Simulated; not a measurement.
# NiPdO2 (delafossite): which electronic and magnetic state is lowest, part 3 of 4

Which start takes NiPdO2 (delafossite) lowest in energy? The cell was built by placing the elements on the sites of a structure type; the runs don't test whether it is the stable form.

DFT PBE, scalar-relativistic, plane waves, PAW. The steps go on from the part before.

## (6) Antiferromagnetic, doubled cell, propagation vector (1/2, 1/2, 1/2)

input.yaml

```yaml
crystal:
  lattice:
    - [1.4568417085, -0.8411079526, 11.9413897885]
    - [-1.4568417085, -0.8411079526, 11.9413897885]
    - [0.0, -3.3644318103, 11.9413897885]
  atoms:
    - { symbol: Pd, position: [0.0, 0.0, 1.0], spin: 2.0 }
    - { symbol: Ni, position: [0.5, 0.5, 0.75], spin: 2.0 }
    - { symbol: O, position: [0.1114546694, 0.1114546694, 0.9442726653] }
    - { symbol: O, position: [0.8885453306, 0.8885453306, 0.5557273347] }
    - { symbol: Pd, position: [0.0, 0.0, 0.5], spin: -2.0 }
    - { symbol: Ni, position: [0.5, 0.5, 0.25], spin: -2.0 }
    - { symbol: O, position: [0.1114546694, 0.1114546694, 0.4442726653] }
    - { symbol: O, position: [0.8885453306, 0.8885453306, 0.0557273347] }
basis:
  ecutwfc: 420
  ecutrho_ratio: 4
kpoints:
  mp_grid: { grid: [14, 14, 7] }
hamiltonian:
  xc: pbe
scf:
  occupations: { method: gaussian, width: 0.05 }
output:
  forces: true
  stress: true
  eigenvalues: true
  populations: true
magnetization:
  spin_polarized: true
```

Started as:

```console
$ dft run input.yaml --threads 2 --pin off --max-ram 2662MiB --backend cpu --events-out ev --progress --plain --runs-dir out
```

The program printed (excerpt; [...] marks lines left out):

```text
Warning: RAYON_NUM_THREADS=2 ignored (pool sized by the plan → 2); use --threads N
[...]
Pseudopotentials: kind: paw
Pseudopotential: Pd, paw, valence charge 18, recommended cutoff 420 eV (normal), Pd.paw
Pseudopotential: Ni, paw, valence charge 18, recommended cutoff 420 eV (normal), Ni.paw
Pseudopotential: O, paw, valence charge 6, recommended cutoff 420 eV (normal), O.paw
Functional definition: PBE
[...]
Crystal: 8 atoms, lattice volume = 87.795 Å³
[...]
        0.000000      -0.000000       0.664434
  P = ⅓ Tr σ = -0.0727 GPa (-0.727 kbar)
--- Band table (eV; the first three rows and the last of 288) ---
[...]
--- Löwdin populations: 8 sites ---
  site symbol       q [e]    m [muB]
     0     Pd     17.0382     0.0000
     1     Ni     16.8634     0.6501
     2      O      6.8149    -0.0574
     3      O      6.8149    -0.0574
     4     Pd     17.0382    -0.0000
     5     Ni     16.8634    -0.6501
     6      O      6.8149     0.0574
     7      O      6.8149     0.0574
  spilling = 0.009763 (of n_electrons = 96.000000)
```

It took 2.4 min on 2 threads of Arm Neoverse V1, shared host; peak memory 1.5 GiB.

This gives: volume 10.974 Å³/atom, pressure -0.07 GPa, a metal on this mesh, spin moments in the atoms' spheres Ni 0.68, -0.68 μB.

Spin moments on the atoms, as numbers (without spin–orbit coupling a common turn of all moments is arbitrary):

```
atom  x (μB)  y (μB)  z (μB)
 Ni2    0.00    0.00    0.68
  O3    0.00    0.00   -0.03
  O4    0.00    0.00   -0.03
 Ni6    0.00    0.00   -0.68
  O7    0.00    0.00    0.03
  O8    0.00    0.00    0.03
```

## (7) Small parallel starting moments

input.yaml

```yaml
crystal:
  lattice:
    - [1.4568417085, 0.8411079526, 5.9706948942]
    - [-1.4568417085, 0.8411079526, 5.9706948942]
    - [0.0, -1.6822159052, 5.9706948942]
  atoms:
    - { symbol: Pd, position: [0.0, 0.0, 0.0], spin: 0.5 }
    - { symbol: Ni, position: [0.5, 0.5, 0.5], spin: 0.5 }
    - { symbol: O, position: [0.1114546694, 0.1114546694, 0.1114546694] }
    - { symbol: O, position: [0.8885453306, 0.8885453306, 0.8885453306] }
basis:
  ecutwfc: 420
  ecutrho_ratio: 4
kpoints:
  mp_grid: { grid: [14, 14, 14] }
hamiltonian:
  xc: pbe
scf:
  occupations: { method: gaussian, width: 0.05 }
output:
  forces: true
  stress: true
  eigenvalues: true
  populations: true
magnetization:
  spin_polarized: true
```

Started as:

```console
$ dft run input.yaml --threads 2 --pin off --max-ram 2662MiB --backend cpu --events-out ev --progress --plain --runs-dir out
```

The program printed (excerpt; [...] marks lines left out):

```text
Warning: RAYON_NUM_THREADS=2 ignored (pool sized by the plan → 2); use --threads N
[...]
[... 5 set-up lines as earlier in the session ...]
[...]
Crystal: 4 atoms, lattice volume = 43.898 Å³
[...]
--- Stress (GPa, compression-positive) ---
        0.013832       0.000000       0.000000
        0.000000       0.013832       0.000000
        0.000000       0.000000       0.022291
  P = ⅓ Tr σ = 0.0167 GPa (0.167 kbar)
--- Band table (eV; the first three rows and the last of 576) ---
[...]
--- Löwdin populations: 4 sites ---
  site symbol       q [e]    m [muB]
     0     Pd     17.0367    -0.0003
     1     Ni     16.8623     0.6604
     2      O      6.8159     0.0854
     3      O      6.8159     0.0854
  spilling = 0.009773 (of n_electrons = 48.000000)
```

Wall time 45 s (2 threads of Arm Neoverse V1, shared host); peak memory 0.75 GiB.

In short: volume 10.974 Å³/atom, pressure 0.02 GPa, a metal on this mesh, spin moments in the atoms' spheres Ni 0.69; O 0.06 μB.

## (8) The magnetic starts side by side

Energies have the smearing extrapolated to zero.

| start | from the base state (meV/atom) | gap (eV) | pressure (GPa) | moments in spheres (μB) |
| --- | --- | --- | --- | --- |
| ferromagnetic | 0.0 | metal | 0.02 | Ni 0.69; O 0.06 |
| no spin polarisation | 3.3 | metal | -0.30 | none |
| antiferromagnetic in the cell, signs +- | 0.0 | metal | 0.02 | Ni -0.69; O -0.06 |
| antiferromagnetic, doubled cell, propagation vector (0, 0, 1/2) | -0.2 | metal | -0.09 | Ni 0.56, -0.56 |
| antiferromagnetic, doubled cell, propagation vector (0, 1/2, 1/2) | 1.8 | metal | -0.15 | Ni 0.43, -0.43 |
| antiferromagnetic, doubled cell, propagation vector (1/2, 1/2, 1/2) | -6.1 | metal | -0.07 | Ni 0.68, -0.68 |
| small parallel starting moments | 0.0 | metal | 0.02 | Ni 0.69; O 0.06 |

Propagation vectors are in units of the typed cell's reciprocal vectors.

[end of part 3 of 4]
